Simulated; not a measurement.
# RuRh: one candidate of a structure search, part 2 of 3

Aim: relax a trial structure of RuRh and see where it ends.

DFT PBE, scalar-relativistic, plane waves, PAW. The steps go on from the part before.

### 3 Coarse relaxation

input.yaml

```yaml
crystal:
  lattice:
    - [2.73828828, 0.0, 0.0]
    - [-1.36914414, 2.37142721, 0.0]
    - [0.0, 0.0, 5.02074494]
  atoms:
    - { symbol: Ru, position: [0.0, 0.0, 0.07715352] }
    - { symbol: Rh, position: [0.0, 0.0, 0.5135306] }
basis:
  ecutwfc: 420
kpoints:
  mp_grid: { grid: [6, 6, 4] }
hamiltonian:
  xc: pbe
scf:
  occupations: { method: gaussian, width: 0.1 }
  lower_state_search: "off"
output:
  forces: true
  stress: true
  eigenvalues: true
relax:
  adjacent_minimum: "off"
  f_tol: 0.04
  max_steps: 70
  cell: { stress_tol: 0.4 }
```

Started as:

```
$ dft run input.yaml --threads 1 --pin off --max-ram 2560MiB --backend cpu --events-out ev --progress --plain --runs-dir out
```

Log:

```text
Warning: RAYON_NUM_THREADS=1 ignored (pool sized by the plan → 1); use --threads N
Engine: dft, aarch64-unknown-linux-gnu
Pseudopotentials: kind: paw
Pseudopotential: Ru, paw, valence charge 16, recommended cutoff 420 eV (normal), Ru.paw
Pseudopotential: Rh, paw, valence charge 17, recommended cutoff 420 eV (normal), Rh.paw
Functional definition: PBE
  parameter kappa = 0.804
  parameter beta = 0.06672455060314922
  exchange = pbe_x(kappa = kappa, mu = beta*pi^2/3)
  correlation = pbe_c(beta = beta)
Crystal: 2 atoms, lattice volume = 32.603 Å³
Basis set: ecut = 420 eV, 659 PW (Γ), exchange–correlation on 40×40×72 points (8 copies of the dense FFT grid, shifted against one another)
Bands: 21, of which v1, the nominal top of the filled ones, is band 17 counted from 1 (16 counted from 0)
Symmetry: 12 space group operations
Space group: P6mm (ITA 183), of the structure as read, at distance tolerance 3.2e-5 Å
k-points: 21 of 144 (time reversal used)
Non-local potential: Ru, projectors of the file, l = 0: 3, l = 1: 2, l = 2: 2, l = 3: 1
Non-local potential: Rh, projectors of the file, l = 0: 3, l = 1: 2, l = 2: 2, l = 3: 1
PAW form: soft (Blöchl's): semilocal exchange-correlation on the pseudo side does not see the compensation charge
PAW one-centre angular grid: Ru, 590 points (default); XC on 64 Gauss nodes
PAW one-centre angular grid: Rh, 590 points (default); XC on 64 Gauss nodes
Initial density: superposition of atomic densities (neutral atoms: chi_scale 0, normalization atom), corrected by the library's trained network
Initial wavefunctions: pseudopotential atomic-orbital guess
Functional: x = pbe(κ = 0.804, μ = 0.2195149727645171), c = pbe(β = 0.06672455060314922)
SCF iter   1: F=—  HF=-12279.797357 eV  |F-HF|=—  |Δ(HF+E_count)|=         —  Δρ=2.16e-2  dr2=6.33e-2  ethr=1.77e-3  ⟨swp⟩=5.4  Hψ=1836  notcnv=0
preconditioner: auto → Kerker (q_TF=auto, 2.734 Å⁻¹)  [metal: Δε(μ)=0.037 eV  Ē_g=6.384 eV  σ=0.100 eV  W_gap=0.21  n_scr=10 (ndim 8)  ℏωp=26.8 eV  f_vac=0.000  D(μ)=4.25/eV (n_scr^D=66)]
SCF iter   2: F=—  HF=-12279.786943 eV  |F-HF|=—  |Δ(HF+E_count)|=   1.04e-2  Δρ=9.42e-3  dr2=1.64e-2  ethr=1.92e-4  ⟨swp⟩=1.0  Hψ=609  notcnv=0
SCF iter   3: F=—  HF=-12279.783413 eV  |F-HF|=—  |Δ(HF+E_count)|=   3.53e-3  Δρ=1.73e-3  dr2=5.61e-4  ethr=4.97e-5  ⟨swp⟩=2.5  Hψ=722  notcnv=0
SCF iter   4: F=—  HF=-12279.783411 eV  |F-HF|=—  |Δ(HF+E_count)|=   1.30e-6  Δρ=3.78e-4  dr2=6.38e-5  ethr=1.70e-6  ⟨swp⟩=2.0  Hψ=553  notcnv=0
SCF iter   5: F=—  HF=-12279.783399 eV  |F-HF|=—  |Δ(HF+E_count)|=   1.24e-5  Δρ=1.67e-4  dr2=9.36e-6  ethr=1.93e-7  ⟨swp⟩=2.2  Hψ=621  notcnv=0
SCF iter   6: F=—  HF=-12279.783398 eV  |F-HF|=—  |Δ(HF+E_count)|=   5.39e-7  Δρ=4.13e-5  dr2=5.28e-7  ethr=2.84e-8  ⟨swp⟩=2.4  Hψ=600  notcnv=0
SCF iter   7: F=-12279.783399 eV  HF=-12279.783399 eV  |F-HF|=4.36e-9  |Δ(HF+E_count)|=   6.35e-8  Δρ=2.15e-5  dr2=7.38e-8  ethr=3.03e-10  ⟨swp⟩=5.1  Hψ=1756  notcnv=0
SCF 1 converged in 7 iterations: F = -12279.783399 eV  dr2 = 7.38e-8
relax step   1: F+E_penalty+E_count = -12279.78339856 eV  Δ(F+E_penalty+E_count) = +0.000e0 eV  max|allowed force component| = 2.338e0 eV/Å  Δτ_max = 0.0000 Å  P = -1.496 GPa  Ω = 32.603 Å³  (7 SCF iters, dr2 threshold 1.00e-7 eV, accepted)
Crystal: 2 atoms, lattice volume = 29.585 Å³
Basis set: ecut = 420 eV, 599 PW (Γ), exchange–correlation on 40×40×72 points (8 copies of the dense FFT grid, shifted against one another)
Initial density: handed on by an earlier stage of this run
Initial wavefunctions: those handed on with the density
iter 1 solved again at ethr=2.18e-3 eV; its pass at ethr=3.10e-3 eV (dr2=7.19e-1 eV) is discarded
SCF iter   1: F=—  HF=-12280.097255 eV  |F-HF|=—  |Δ(HF+E_count)|=         —  Δρ=4.73e-2  dr2=7.21e-1  ethr=2.18e-3  ⟨swp⟩=1.0  Hψ=2703  notcnv=0
preconditioner: auto → none  [metal: Δε(μ)=0.045 eV  Ē_g=6.897 eV  σ=0.100 eV  W_gap=0.25  n_scr=4 (ndim 8)  ℏωp=28.1 eV  f_vac=0.000  D(μ)=3.48/eV (n_scr^D=36)]
SCF iter   2: F=—  HF=-12280.049812 eV  |F-HF|=—  |Δ(HF+E_count)|=   4.74e-2  Δρ=9.74e-3  dr2=3.28e-2  ethr=2.18e-3  ⟨swp⟩=2.0  Hψ=527  notcnv=0
SCF iter   3: F=—  HF=-12280.046066 eV  |F-HF|=—  |Δ(HF+E_count)|=   3.75e-3  Δρ=8.04e-3  dr2=2.82e-2  ethr=9.92e-5  ⟨swp⟩=2.0  Hψ=758  notcnv=0
SCF iter   4: F=—  HF=-12280.043936 eV  |F-HF|=—  |Δ(HF+E_count)|=   2.13e-3  Δρ=4.60e-3  dr2=7.36e-3  ethr=8.55e-5  ⟨swp⟩=1.0  Hψ=464  notcnv=0
SCF iter   5: F=—  HF=-12280.043681 eV  |F-HF|=—  |Δ(HF+E_count)|=   2.54e-4  Δρ=6.53e-4  dr2=5.72e-5  ethr=2.23e-5  ⟨swp⟩=1.0  Hψ=440  notcnv=0
SCF iter   6: F=—  HF=-12280.043697 eV  |F-HF|=—  |Δ(HF+E_count)|=   1.59e-5  Δρ=2.33e-4  dr2=6.08e-6  ethr=1.73e-7  ⟨swp⟩=2.0  Hψ=649  notcnv=0
SCF iter   7: F=—  HF=-12280.043699 eV  |F-HF|=—  |Δ(HF+E_count)|=   1.39e-6  Δρ=5.54e-5  dr2=6.28e-7  ethr=1.84e-8  ⟨swp⟩=2.3  Hψ=727  notcnv=0
SCF iter   8: F=-12280.043699 eV  HF=-12280.043699 eV  |F-HF|=2.10e-8  |Δ(HF+E_count)|=   4.00e-8  Δρ=8.99e-6  dr2=3.01e-8  ethr=6.06e-10  ⟨swp⟩=4.6  Hψ=1683  notcnv=0
SCF 2 converged in 8 iterations: F = -12280.043699 eV  dr2 = 3.01e-8
relax step   2: F+E_penalty+E_count = -12280.04369856 eV  Δ(F+E_penalty+E_count) = -2.603e-1 eV  max|allowed force component| = 1.174e0 eV/Å  Δτ_max = 0.0564 Å  P = +12.506 GPa  Ω = 29.585 Å³  energy of the carried Pulay correction = +1.498e-3 eV  (8 SCF iters, dr2 threshold 2.00e-7 eV, accepted)
Crystal: 2 atoms, lattice volume = 31.588 Å³
Basis set: ecut = 420 eV, 647 PW (Γ), exchange–correlation on 40×40×72 points (8 copies of the dense FFT grid, shifted against one another)
iter 1 solved again at ethr=1.93e-4 eV; its pass at ethr=3.10e-3 eV (dr2=6.36e-2 eV) is discarded
SCF iter   1: F=—  HF=-12280.132138 eV  |F-HF|=—  |Δ(HF+E_count)|=         —  Δρ=1.20e-2  dr2=6.34e-2  ethr=1.93e-4  ⟨swp⟩=1.1  Hψ=2306  notcnv=0
preconditioner: auto → Kerker (q_TF=auto, 2.748 Å⁻¹)  [metal: Δε(μ)=0.096 eV  Ē_g=6.323 eV  σ=0.100 eV  W_gap=0.48  n_scr=10 (ndim 8)  ℏωp=27.2 eV  f_vac=0.000  D(μ)=5.42/eV (n_scr^D=86)]
SCF iter   2: F=—  HF=-12280.128045 eV  |F-HF|=—  |Δ(HF+E_count)|=   4.09e-3  Δρ=6.43e-3  dr2=2.54e-2  ethr=1.92e-4  ⟨swp⟩=1.0  Hψ=441  notcnv=0
SCF iter   3: F=—  HF=-12280.125537 eV  |F-HF|=—  |Δ(HF+E_count)|=   2.51e-3  Δρ=9.76e-4  dr2=4.36e-4  ethr=7.69e-5  ⟨swp⟩=1.4  Hψ=482  notcnv=0
SCF iter   4: F=—  HF=-12280.125532 eV  |F-HF|=—  |Δ(HF+E_count)|=   5.23e-6  Δρ=3.66e-4  dr2=7.62e-5  ethr=1.32e-6  ⟨swp⟩=2.2  Hψ=753  notcnv=0
SCF iter   5: F=—  HF=-12280.125551 eV  |F-HF|=—  |Δ(HF+E_count)|=   1.86e-5  Δρ=2.01e-4  dr2=1.10e-5  ethr=2.31e-7  ⟨swp⟩=1.0  Hψ=449  notcnv=0
SCF iter   6: F=—  HF=-12280.125551 eV  |F-HF|=—  |Δ(HF+E_count)|=   1.03e-7  Δρ=6.06e-5  dr2=1.26e-6  ethr=3.33e-8  ⟨swp⟩=1.0  Hψ=441  notcnv=0
SCF iter   7: F=—  HF=-12280.125550 eV  |F-HF|=—  |Δ(HF+E_count)|=   1.02e-7  Δρ=2.78e-5  dr2=2.03e-7  ethr=6.06e-10  ⟨swp⟩=5.0  Hψ=1849  notcnv=0
SCF iter   8: F=-12280.125550 eV  HF=-12280.125550 eV  |F-HF|=1.29e-8  |Δ(HF+E_count)|=   9.66e-9  Δρ=6.46e-6  dr2=1.90e-8  ethr=6.06e-10  ⟨swp⟩=3.9  Hψ=1310  notcnv=0
SCF 3 converged in 8 iterations: F = -12280.125550 eV  dr2 = 1.90e-8
relax step   3: F+E_penalty+E_count = -12280.12555039 eV  Δ(F+E_penalty+E_count) = -8.185e-2 eV  max|allowed force component| = 2.262e-1 eV/Å  Δτ_max = 0.0398 Å  P = -6.034 GPa  Ω = 31.588 Å³  energy of the carried Pulay correction = +4.881e-4 eV  (8 SCF iters, dr2 threshold 2.00e-7 eV, accepted)
Crystal: 2 atoms, lattice volume = 30.667 Å³
Basis set: ecut = 420 eV, 623 PW (Γ), exchange–correlation on 40×40×72 points (8 copies of the dense FFT grid, shifted against one another)
iter 1 solved again at ethr=1.27e-4 eV; its pass at ethr=3.10e-3 eV (dr2=4.20e-2 eV) is discarded
SCF iter   1: F=—  HF=-12280.164445 eV  |F-HF|=—  |Δ(HF+E_count)|=         —  Δρ=8.57e-3  dr2=4.14e-2  ethr=1.27e-4  ⟨swp⟩=1.0  Hψ=2325  notcnv=0
preconditioner: auto → Kerker (q_TF=auto, 2.762 Å⁻¹)  [metal: Δε(μ)=0.047 eV  Ē_g=6.564 eV  σ=0.100 eV  W_gap=0.26  n_scr=10 (ndim 8)  ℏωp=27.6 eV  f_vac=0.000  D(μ)=4.17/eV (n_scr^D=68)]
SCF iter   2: F=—  HF=-12280.162486 eV  |F-HF|=—  |Δ(HF+E_count)|=   1.96e-3  Δρ=3.50e-3  dr2=7.33e-3  ethr=1.25e-4  ⟨swp⟩=1.0  Hψ=441  notcnv=0
SCF iter   3: F=—  HF=-12280.161890 eV  |F-HF|=—  |Δ(HF+E_count)|=   5.96e-4  Δρ=1.12e-3  dr2=7.27e-4  ethr=2.22e-5  ⟨swp⟩=1.0  Hψ=441  notcnv=0
SCF iter   4: F=—  HF=-12280.161779 eV  |F-HF|=—  |Δ(HF+E_count)|=   1.11e-4  Δρ=4.34e-4  dr2=5.35e-5  ethr=2.20e-6  ⟨swp⟩=2.0  Hψ=582  notcnv=0
SCF iter   5: F=—  HF=-12280.161777 eV  |F-HF|=—  |Δ(HF+E_count)|=   1.80e-6  Δρ=2.32e-4  dr2=2.14e-5  ethr=1.62e-7  ⟨swp⟩=1.6  Hψ=498  notcnv=0
SCF iter   6: F=—  HF=-12280.161776 eV  |F-HF|=—  |Δ(HF+E_count)|=   8.27e-7  Δρ=5.94e-5  dr2=9.11e-7  ethr=6.49e-8  ⟨swp⟩=1.0  Hψ=441  notcnv=0
SCF iter   7: F=-12280.161776 eV  HF=-12280.161776 eV  |F-HF|=1.55e-7  |Δ(HF+E_count)|=   8.40e-8  Δρ=2.25e-5  dr2=1.92e-7  ethr=6.06e-10  ⟨swp⟩=4.3  Hψ=1644  notcnv=0
SCF 4 converged in 7 iterations: F = -12280.161776 eV  dr2 = 1.92e-7
relax step   4: F+E_penalty+E_count = -12280.16177595 eV  Δ(F+E_penalty+E_count) = -3.623e-2 eV  max|allowed force component| = 1.863e-1 eV/Å  Δτ_max = 0.0280 Å  P = -1.262 GPa  Ω = 30.667 Å³  energy of the carried Pulay correction = +9.451e-4 eV  (7 SCF iters, dr2 threshold 2.00e-7 eV, accepted)
Crystal: 2 atoms, lattice volume = 30.380 Å³
iter 1 solved again at ethr=3.88e-5 eV; its pass at ethr=3.10e-3 eV (dr2=1.28e-2 eV) is discarded
SCF iter   1: F=—  HF=-12280.171687 eV  |F-HF|=—  |Δ(HF+E_count)|=         —  Δρ=6.43e-3  dr2=1.32e-2  ethr=3.88e-5  ⟨swp⟩=1.7  Hψ=2224  notcnv=0
preconditioner: auto → Kerker (q_TF=auto, 2.766 Å⁻¹)  [metal: Δε(μ)=0.054 eV  Ē_g=6.635 eV  σ=0.100 eV  W_gap=0.29  n_scr=10 (ndim 8)  ℏωp=27.8 eV  f_vac=0.000  D(μ)=4.52/eV (n_scr^D=68)]
SCF iter   2: F=—  HF=-12280.170550 eV  |F-HF|=—  |Δ(HF+E_count)|=   1.14e-3  Δρ=3.48e-3  dr2=5.06e-3  ethr=3.88e-5  ⟨swp⟩=1.0  Hψ=441  notcnv=0
SCF iter   3: F=—  HF=-12280.169757 eV  |F-HF|=—  |Δ(HF+E_count)|=   7.93e-4  Δρ=6.62e-4  dr2=3.13e-4  ethr=1.53e-5  ⟨swp⟩=2.3  Hψ=608  notcnv=0
SCF iter   4: F=—  HF=-12280.169715 eV  |F-HF|=—  |Δ(HF+E_count)|=   4.20e-5  Δρ=2.92e-4  dr2=2.22e-5  ethr=9.49e-7  ⟨swp⟩=2.1  Hψ=629  notcnv=0
SCF iter   5: F=—  HF=-12280.169695 eV  |F-HF|=—  |Δ(HF+E_count)|=   1.95e-5  Δρ=7.76e-5  dr2=1.62e-6  ethr=6.73e-8  ⟨swp⟩=2.4  Hψ=598  notcnv=0
SCF iter   6: F=—  HF=-12280.169695 eV  |F-HF|=—  |Δ(HF+E_count)|=   2.04e-7  Δρ=4.02e-5  dr2=3.21e-7  ethr=6.06e-10  ⟨swp⟩=5.0  Hψ=1936  notcnv=0
SCF iter   7: F=-12280.169695 eV  HF=-12280.169695 eV  |F-HF|=6.86e-10  |Δ(HF+E_count)|=   1.29e-8  Δρ=1.01e-5  dr2=1.00e-8  ethr=6.06e-10  ⟨swp⟩=4.0  Hψ=1532  notcnv=0
SCF 5 converged in 7 iterations: F = -12280.169695 eV  dr2 = 1.00e-8
relax step   5: F+E_penalty+E_count = -12280.16969539 eV  Δ(F+E_penalty+E_count) = -7.919e-3 eV  max|allowed force component| = 4.572e-3 eV/Å  Δτ_max = 0.0346 Å  P = +0.201 GPa  Ω = 30.380 Å³  energy of the carried Pulay correction = +1.090e-3 eV  (7 SCF iters, dr2 threshold 2.00e-7 eV, accepted)
Crystal: 2 atoms, lattice volume = 30.413 Å³
iter 1 solved again at ethr=6.49e-8 eV; its pass at ethr=3.10e-3 eV (dr2=2.14e-5 eV) is discarded
SCF iter   1: F=—  HF=-12280.169756 eV  |F-HF|=—  |Δ(HF+E_count)|=         —  Δρ=4.01e-4  dr2=1.46e-5  ethr=6.49e-8  ⟨swp⟩=2.1  Hψ=2201  notcnv=0
preconditioner: auto → Kerker (q_TF=auto, 2.766 Å⁻¹)  [metal: Δε(μ)=0.043 eV  Ē_g=6.627 eV  σ=0.100 eV  W_gap=0.23  n_scr=10 (ndim 8)  ℏωp=27.8 eV  f_vac=0.000  D(μ)=4.61/eV (n_scr^D=68)]
SCF iter   2: F=—  HF=-12280.169738 eV  |F-HF|=—  |Δ(HF+E_count)|=   1.79e-5  Δρ=1.57e-4  dr2=4.16e-6  ethr=4.42e-8  ⟨swp⟩=1.0  Hψ=441  notcnv=0
SCF iter   3: F=—  HF=-12280.169737 eV  |F-HF|=—  |Δ(HF+E_count)|=   6.45e-7  Δρ=4.22e-5  dr2=8.53e-7  ethr=1.26e-8  ⟨swp⟩=1.0  Hψ=441  notcnv=0
iter 4 did not close the SCF: its close was put off for the readings that it lacked (scf_convergence_deferred on its scf_iter line)
SCF iter   4: F=-12280.169737 eV  HF=-12280.169737 eV  |F-HF|=1.61e-8  |Δ(HF+E_count)|=   1.14e-7  Δρ=7.03e-6  dr2=2.70e-8  ethr=2.58e-9  ⟨swp⟩=1.6  Hψ=487  notcnv=0
iter 5 did not close the SCF: its close was put off for the readings that it lacked (scf_convergence_deferred on its scf_iter line)
SCF iter   5: F=-12280.169737 eV  HF=-12280.169737 eV  |F-HF|=5.26e-9  |Δ(HF+E_count)|=   7.01e-9  Δρ=4.10e-6  dr2=6.58e-9  ethr=8.18e-11  ⟨swp⟩=2.5  Hψ=699  notcnv=0
SCF iter   6: F=-12280.169737 eV  HF=-12280.169737 eV  |F-HF|=9.46e-11  |Δ(HF+E_count)|=  5.38e-10  Δρ=8.63e-7  dr2=1.76e-10  ethr=1.99e-11  ⟨swp⟩=1.8  Hψ=1204  notcnv=0
SCF 6 converged in 6 iterations: F = -12280.169737 eV  dr2 = 1.76e-10
relax step   6: F+E_penalty+E_count = -12280.16973689 eV  Δ(F+E_penalty+E_count) = -4.150e-5 eV  max|allowed force component| = 7.865e-4 eV/Å  Δτ_max = 0.0007 Å  P = -0.032 GPa  Ω = 30.413 Å³  energy of the carried Pulay correction = +1.073e-3 eV  (6 SCF iters, dr2 threshold 2.00e-7 eV, accepted)
Basis set: ecut = 420 eV, 623 PW (Γ), exchange–correlation on 36×36×72 points (8 copies of the dense FFT grid, shifted against one another)
Initial wavefunctions: pseudopotential atomic-orbital guess (no wavefunctions were taken with the density)
iter 1 solved again at ethr=3.40e-8 eV; its pass at ethr=3.10e-3 eV (dr2=1.12e-5 eV) is discarded
SCF iter   1: F=—  HF=-12280.168561 eV  |F-HF|=—  |Δ(HF+E_count)|=         —  Δρ=2.39e-4  dr2=2.88e-6  ethr=3.40e-8  ⟨swp⟩=3.0  Hψ=3114  notcnv=0
preconditioner: auto → Kerker (q_TF=auto, 2.766 Å⁻¹)  [metal: Δε(μ)=0.042 eV  Ē_g=6.627 eV  σ=0.100 eV  W_gap=0.23  n_scr=10 (ndim 8)  ℏωp=27.8 eV  f_vac=0.000  D(μ)=4.62/eV (n_scr^D=68)]
SCF iter   2: F=—  HF=-12280.168554 eV  |F-HF|=—  |Δ(HF+E_count)|=   6.97e-6  Δρ=1.20e-4  dr2=7.45e-7  ethr=8.72e-9  ⟨swp⟩=2.0  Hψ=789  notcnv=0
SCF iter   3: F=—  HF=-12280.168554 eV  |F-HF|=—  |Δ(HF+E_count)|=   4.10e-7  Δρ=1.93e-5  dr2=3.67e-8  ethr=2.26e-9  ⟨swp⟩=3.0  Hψ=793  notcnv=0
SCF iter   4: F=—  HF=-12280.168554 eV  |F-HF|=—  |Δ(HF+E_count)|=   1.72e-8  Δρ=2.39e-6  dr2=4.05e-9  ethr=1.11e-10  ⟨swp⟩=2.6  Hψ=753  notcnv=0
iter 5 did not close the SCF: its close was put off for the readings that it lacked (scf_convergence_deferred on its scf_iter line)
SCF iter   5: F=-12280.168554 eV  HF=-12280.168554 eV  |F-HF|=5.40e-10  |Δ(HF+E_count)|=  8.91e-11  Δρ=7.39e-7  dr2=5.92e-10  ethr=1.23e-11  ⟨swp⟩=1.0  Hψ=441  notcnv=0
SCF iter   6: F=-12280.168554 eV  HF=-12280.168554 eV  |F-HF|=1.46e-11  |Δ(HF+E_count)|=  2.73e-11  Δρ=2.05e-7  dr2=1.61e-11  ethr=1.79e-12  ⟨swp⟩=2.5  Hψ=1329  notcnv=0
SCF 7 converged in 6 iterations: F = -12280.168554 eV  dr2 = 1.61e-11
relax step   7: F+E_penalty+E_count = -12280.16855406 eV  Δ(F+E_penalty+E_count) = +1.183e-3 eV  max|allowed force component| = 7.766e-4 eV/Å  Δτ_max = 0.0000 Å  P = -0.007 GPa  Ω = 30.413 Å³  stress off target by 2.99e-2 GPa  SCF on the basis re-selected at this cell (its energy is not comparable with the rows above)  (6 SCF iters)
basis re-selected at this cell: Δ(F+E_penalty+E_count) = +1.183e-3 eV, ΔP = +0.025 GPa vs the last step (what re-selecting the basis moved, of the pressure what is left beyond the Pulay correction that the steps carried, after the strain that the cell walked since its last selection, with what the two solves' SCF thresholds leave and, on support functions, any second-order correction that the steps lacked; it is no measure of the basis error at this ecutwfc). The dense FFT grid was sized anew with the basis: this SCF ran on 18×18×36 points, the steps before it on 20×20×36, so part of this shift can come from that change (see relax.cell in the input reference). This SCF's stress stands 2.99e-2 GPa from its target on what of the cell is left free (relax.cell.stress_tol is 4.00e-1 GPa) and its largest allowed force component is 7.77e-4 eV/Å (relax.f_tol is 4.00e-2 eV/Å): within both
SCF converged after 6 iterations
Free energy (F): -12280.168554 eV
Harris-Foulkes:  -12280.168554 eV  (|F-HF|=1.46e-11)
Internal energy: -12280.145463 eV  (E = F + TS)
E sigma→0 (E₀):  -12280.157008 eV
Entropy (-TS):   -0.023091 eV (-11.546 meV/atom)
Fermi energy:    20.085156 eV
--- Per-component energies (eV) ---
  E_band       = -220.916208
  E_kinetic    = 1087.635931
  E_local      = -3165.872848  (includes V_loc(G=0)·N_el)
  E_nonlocal   = 700.916757
  E_hartree    = 1083.529319
  E_xc         = -410.977417
  E_vxc        = -515.772064  (∫ρ·V_xc dr)
  E_paw        = -7048.986955  (= ΣΔE_a)
  E_vpaw       = -494.883284  (= ΣTr[D̂ρ^β])
  E_aug_tail   = 0.000682  (compensation charges beyond the density's cutoff)
  E_ewald      = -4526.390931
  E_smearing   = -0.023091  (= −TS)
  E_closure    = -0.000000  (closes the sum)
  Σ components = -12280.168554   (vs F -12280.168554, Δ=0.00e0)
--- Forces (eV/Å), atoms counted from 1 ---
  atom   1  Ru    -0.00000000     0.00000000    -0.00077664
  atom   2  Rh     0.00000000    -0.00000000     0.00077651
  max |Σ_I F_I| component: 1.31e-7 eV/Å
--- Stress (GPa, compression-positive) ---
       -0.024951       0.000000       0.000000
        0.000000      -0.024951       0.000000
        0.000000       0.000000       0.029880
  P = ⅓ Tr σ = -0.0067 GPa (-0.067 kbar)
--- Band table (eV; the first three rows and the last of 21) ---
  k-point 0: bands = ["-58.4677", "-52.6424", "-26.3762", "-26.0134", "-26.0134", "-22.6383", "-22.0931", "-22.0931", "12.8722", "14.8393", "15.3646", "17.5243", "17.5243", "18.3106", "18.3106", "19.1382", "19.1382", "19.7513", "21.4566", "21.4566", "27.0020"]
  k-point 1: bands = ["-58.4676", "-52.6427", "-26.3552", "-26.0133", "-26.0133", "-22.6682", "-22.0933", "-22.0933", "13.2795", "14.9838", "15.3214", "17.5646", "17.5646", "18.2631", "18.2631", "18.7190", "19.3821", "19.3821", "21.1212", "21.1212", "28.0988"]
  k-point 2: bands = ["-58.4674", "-52.6431", "-26.3340", "-26.0132", "-26.0132", "-22.6985", "-22.0936", "-22.0936", "14.0894", "14.2323", "16.6507", "16.8640", "17.6111", "17.6111", "18.2095", "18.2095", "19.7795", "19.7795", "20.6346", "20.6346", "30.5004"]
  k-point 20: bands = ["-58.3593", "-52.4812", "-26.4863", "-26.4863", "-26.2265", "-22.7485", "-22.7485", "-22.5439", "16.5945", "16.5945", "16.5996", "16.5996", "18.4247", "18.4247", "18.4968", "18.5667", "18.5667", "19.1050", "28.5096", "28.9584", "29.7505"]
--- Relaxed structure (6 steps of the walk, 6 accepted, 1 SCFs on fresh bases) ---
  F+E_penalty+E_count = -12280.16855406 eV   max|allowed force component| = 7.766e-4 eV/Å   (the final SCF, on the basis selected at the relaxed cell)
  cell:  # Å, volume = 30.4128 Å³
    - [2.637641147923065, 0.0, 2.6138036855471324e-33]
    - [-1.3188205739615324, 2.2842642401685227, 1.7430287909129476e-33]
    - [4.7924981944105044e-33, 6.45726072510047e-33, 5.0477156371626695]
  atoms:
    - { symbol: Ru, position: [-1.518077097764664e-34, -8.66282238768546e-34, 0.045373024203950486] }
    - { symbol: Rh, position: [1.5180770977646629e-34, 8.662822387685459e-34, 0.5453110957960495] }
```

Run time: 11 s. Hardware: 1 thread of Arm Neoverse V1, shared host; peak memory 0.3 GiB.

The steps of the relaxation:

```csv
step,E - E(step 1) (eV/cell),largest force component (eV/Å),pressure (GPa),volume (Å³)
1,0.0000,2.3381,-1.50,32.60
2,-0.2603,1.1744,12.51,29.59
3,-0.3422,0.2262,-6.03,31.59
4,-0.3784,0.1863,-1.26,30.67
5,-0.3863,0.0046,0.20,30.38
6,-0.3863,0.0008,-0.03,30.41
7,-0.3852,0.0008,-0.01,30.41
```

Step 1 is the start. Step 7 repeats the geometry before it on a plane-wave basis chosen anew for that cell, so its energy need not be comparable with the rows above.

|  | before | after | change |
| --- | --- | --- | --- |
| a (Å) | 2.738 | 2.638 | -3.7 % |
| b (Å) | 2.738 | 2.638 | -3.7 % |
| c (Å) | 5.021 | 5.048 | +0.5 % |
| volume (Å³/atom) | 16.30 | 15.21 | -6.7 % |
| shortest distance (Å) | 2.191 | 2.524 | +15.2 % |
| space group (0.01 Å) | P6mm | P6/mmm | changed |

[end of part 2 of 3]
